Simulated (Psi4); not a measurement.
# CH5FOSi (SMILES CO[SiH2]F): wB97X-V/def2-SVP

What is the energy change on altering one bond length of CH5FOSi at wB97X-V/def2-SVP? 

The calculation is run with Psi4 1.11.

2 further runs of the same task are left out: 2 set aside as unsound or not needed. Runs told in other sessions of the task aren't counted.

### Step 1. Starting point

The species is CH5FOSi (9 atoms), meant as a singlet with charge 0. As SMILES, `CO[SiH2]F`. The shape is that of a PBE0-D4/def2-TZVP optimisation. This is one conformer, not always the lowest.

Bond lengths: C1–O2 1.412 Å, O2–Si3 1.623 Å, Si3–F4 1.598 Å, C1–H5 1.094 Å, C1–H6 1.091 Å, C1–H7 1.096 Å, Si3–H8 1.474 Å, Si3–H9 1.483 Å. Some angles: C1–O2–Si3 125.2°, O2–Si3–F4 111.1°, O2–C1–H5 110.6°, O2–C1–H6 108.3°, O2–C1–H7 111.7°, O2–Si3–H8 106.8°, O2–Si3–H9 110.6°, F4–Si3–H8 108.2°, F4–Si3–H9 105.9°, H5–C1–H6 108.8°.

### Step 2. The energy at wB97X-V/def2-SVP

File job.in:

```
memory 2200 MB

molecule {
  0 1
  C
  O 1 1.411971
  Si 2 1.622544 1 125.16231
  F 3 1.59753 2 111.11274 1 -70.13521
  H 1 1.093506 2 110.64255 3 82.54198
  H 1 1.090769 5 108.82825 2 -118.84614
  H 1 1.096019 6 108.59726 5 118.27041
  H 3 1.47444 4 108.18408 2 116.98007
  H 3 1.483344 8 114.16085 2 122.64748
  symmetry c1
  no_reorient
  no_com
}

set basis def2-SVP
set reference rks
set puream true
set e_convergence 1e-09
set d_convergence 1e-08
set scf_type pk
set dft_radial_points 99
set dft_spherical_points 590

result, w = energy("wb97x-v", return_wfn=True)
```

Run with:

```bash
$ psi4 -i job.in -o job.out -n 1
```

job.out:

```text
[...]
  Running in c1 symmetry.
[...]
  Nuclear repulsion =  182.271963020441149
[...]
  Multiplicity = 1
[...]
  Nalpha       = 21
  Nbeta        = 21
[...]
    Number of basis functions: 85
[...]
   @RKS iter   1:  -505.25849416854686   -6.25722e-01   6.35941e-03 ADIIS/DIIS
[...]
   @RKS iter  11:  -505.37892532593867   -4.03588e-12   4.02892e-09 DIIS
[...]
    Orbital Energies [Eh]
    ---------------------
    Doubly Occupied:
       1A    -66.183992     2A    -24.746058     3A    -19.228293
       4A    -10.343741     5A     -5.439278     6A     -3.795233
       7A     -3.793006     8A     -3.790840     9A     -1.285409
      10A     -1.145555    11A     -0.822360    12A     -0.675292
      13A     -0.599993    14A     -0.585735    15A     -0.582548
      16A     -0.547200    17A     -0.543933    18A     -0.508597
      19A     -0.451429    20A     -0.421645    21A     -0.409613
[...]
  @RKS Final Energy:  -505.37892532593867
   => Energetics <=
    Nuclear Repulsion Energy =            182.2719630204411487
    One-Electron Energy =               -1060.4942404377225103
    Two-Electron Energy =                 406.8680644638312742
    DFT Exchange-Correlation Energy =     -34.1961241284967556
    Empirical Dispersion Energy =           0.0000000000000000
    VV10 Nonlocal Energy =                  0.1714117560081680
    Total Energy =                       -505.3789253259386669
[...]
 Multipole Moments:
 ------------------------------------------------------------------------------------
     Multipole            Electronic (a.u.)      Nuclear  (a.u.)        Total (a.u.)
 ------------------------------------------------------------------------------------
 L = 1.  Multiply by 2.5417464519 to convert [e a0] to [Debye]
 Dipole X            :         -3.2596360            3.6635458            0.4039099
 Dipole Y            :         -2.6778320            2.7726126            0.0947805
 Dipole Z            :          3.7695582           -4.2751384           -0.5055802
 Magnitude           :                                                    0.6540167
[...]
```

It took 2.5 min on 1 thread of Intel Xeon Platinum 8375C at 2.90GHz (Ice Lake), shared host; peak memory 1.4 GiB.

### Step 3. The distorted shape at the same level

File input.json:

```json
{
 "schema_name": "qcschema_input",
 "schema_version": 1,
 "molecule": {
  "schema_name": "qcschema_molecule",
  "schema_version": 2,
  "symbols": ["C", "O", "Si", "F", "H", "H", "H", "H", "H"],
  "geometry": [-1.04680623, 2.77741552, -1.764562, -1.92250531, 0.48158725, -0.72445675, 0.31917474, -2.13104415, 1.28482479, 2.2714508, -3.52471717, -0.54820955, -0.15901289, 2.45294955, -3.60213169, -2.66384487, 4.03011497, -2.01891914, 0.3205996, 3.70867256, -0.5184766, -1.41389309, -4.04722644, 2.32795361, 1.87536421, -0.82051908, 3.21310133],
  "molecular_charge": 0,
  "molecular_multiplicity": 1,
  "fix_symmetry": "c1"
 },
 "driver": "energy",
 "model": {
  "method": "wb97x-v",
  "basis": "def2-SVP"
 },
 "keywords": {
  "puream": true,
  "e_convergence": 1e-09,
  "d_convergence": 1e-08,
  "scf_type": "pk",
  "dft_radial_points": 99,
  "dft_spherical_points": 590
 }
}
```

Run with:

```bash
$ psi4 --qcschema input.json -n 1 --memory 2200MB
```

stdout:

```text
[...]
  Running in c1 symmetry.
[...]
  Nuclear repulsion =  166.625857227868323
[...]
  Multiplicity = 1
[...]
  Nalpha       = 21
  Nbeta        = 21
[...]
    Number of basis functions: 85
[...]
   @RKS iter   1:  -505.15602968072250   -9.46995e-01   6.90791e-03 DIIS/ADIIS
[...]
   @RKS iter  12:  -505.31273224974547   -2.78533e-12   4.04630e-09 DIIS
[...]
    Orbital Energies [Eh]
    ---------------------
    Doubly Occupied:
       1A    -66.230392     2A    -24.773697     3A    -19.198113
       4A    -10.312921     5A     -5.480809     6A     -3.836886
       7A     -3.834902     8A     -3.832047     9A     -1.310793
      10A     -1.066464    11A     -0.768218    12A     -0.689165
      13A     -0.582094    14A     -0.580398    15A     -0.573216
      16A     -0.535563    17A     -0.534574    18A     -0.504975
      19A     -0.468557    20A     -0.371862    21A     -0.352051
[...]
  @RKS Final Energy:  -505.31273224974547
   => Energetics <=
    Nuclear Repulsion Energy =            166.6258572278683232
    One-Electron Energy =               -1029.2592604754217973
    Two-Electron Energy =                 391.2391914291445119
    DFT Exchange-Correlation Energy =     -34.0911983388718909
    Empirical Dispersion Energy =           0.0000000000000000
    VV10 Nonlocal Energy =                  0.1726779075353900
    Total Energy =                       -505.3127322497454657
[...]
 Multipole Moments:
 ------------------------------------------------------------------------------------
     Multipole            Electronic (a.u.)      Nuclear  (a.u.)        Total (a.u.)
 ------------------------------------------------------------------------------------
 L = 1.  Multiply by 2.5417464519 to convert [e a0] to [Debye]
 Dipole X            :          2.6590857           -2.3149822            0.3441035
 Dipole Y            :         -6.3699442            6.3770813            0.0071371
 Dipole Z            :          0.4234786            0.1851508            0.6086294
 Magnitude           :                                                    0.6992052
[...]
```

The result, in JSON:

```text
{
 "driver": "energy",
 "model": {
  "method": "wb97x-v",
  "basis": "def2-SVP"
 },
 "success": true,
 "return_result": -505.31273224974547,
 "properties": {
  "calcinfo_nbasis": 85,
  "calcinfo_nmo": 85,
  "calcinfo_nalpha": 21,
  "calcinfo_nbeta": 21,
  "calcinfo_natom": 9,
  "nuclear_repulsion_energy": 166.62585722786832,
  "return_energy": -505.31273224974547,
  "scf_one_electron_energy": -1029.2592604754218,
  "scf_two_electron_energy": 391.2391914291445,
  "scf_vv10_energy": 0.17267790753538997,
  "scf_xc_energy": -34.09119833887189,
  "scf_dipole_moment": [0.3441035251934199, 0.007137108088929089, 0.6086294171549107],
  "scf_total_energy": -505.31273224974547,
  "scf_iterations": 12
 }
}
```

It took 2.6 min on 1 thread of Intel Xeon Platinum 8375C at 2.90GHz (Ice Lake), shared host; peak memory 1.3 GiB.

### Step 4. Outcome

At wB97X-V/def2-SVP:

| quantity | value |
| --- | --- |
| first shape: total energy | -505.37893 Eh |
| first shape: dipole moment | 1.66 D |
| first shape: HOMO energy | -11.15 eV |
| first shape: LUMO energy | 3.64 eV |
| first shape: HOMO–LUMO gap | 14.78 eV |
| distorted shape: total energy | -505.31273 Eh |
| distorted shape: dipole moment | 1.78 D |
| distorted shape: HOMO energy | -9.58 eV |
| distorted shape: LUMO energy | 1.77 eV |
| distorted shape: HOMO–LUMO gap | 11.35 eV |
| energy change with the O2–Si3 bond stretched from 1.623 to 2.109 Å | 1.801 eV |

What this shows: With the O2–Si3 bond stretched from 1.623 to 2.109 Å the energy rises by 1.80 eV (42 kcal/mol). The first shape isn't relaxed at this level, so the change isn't measured from a minimum. 
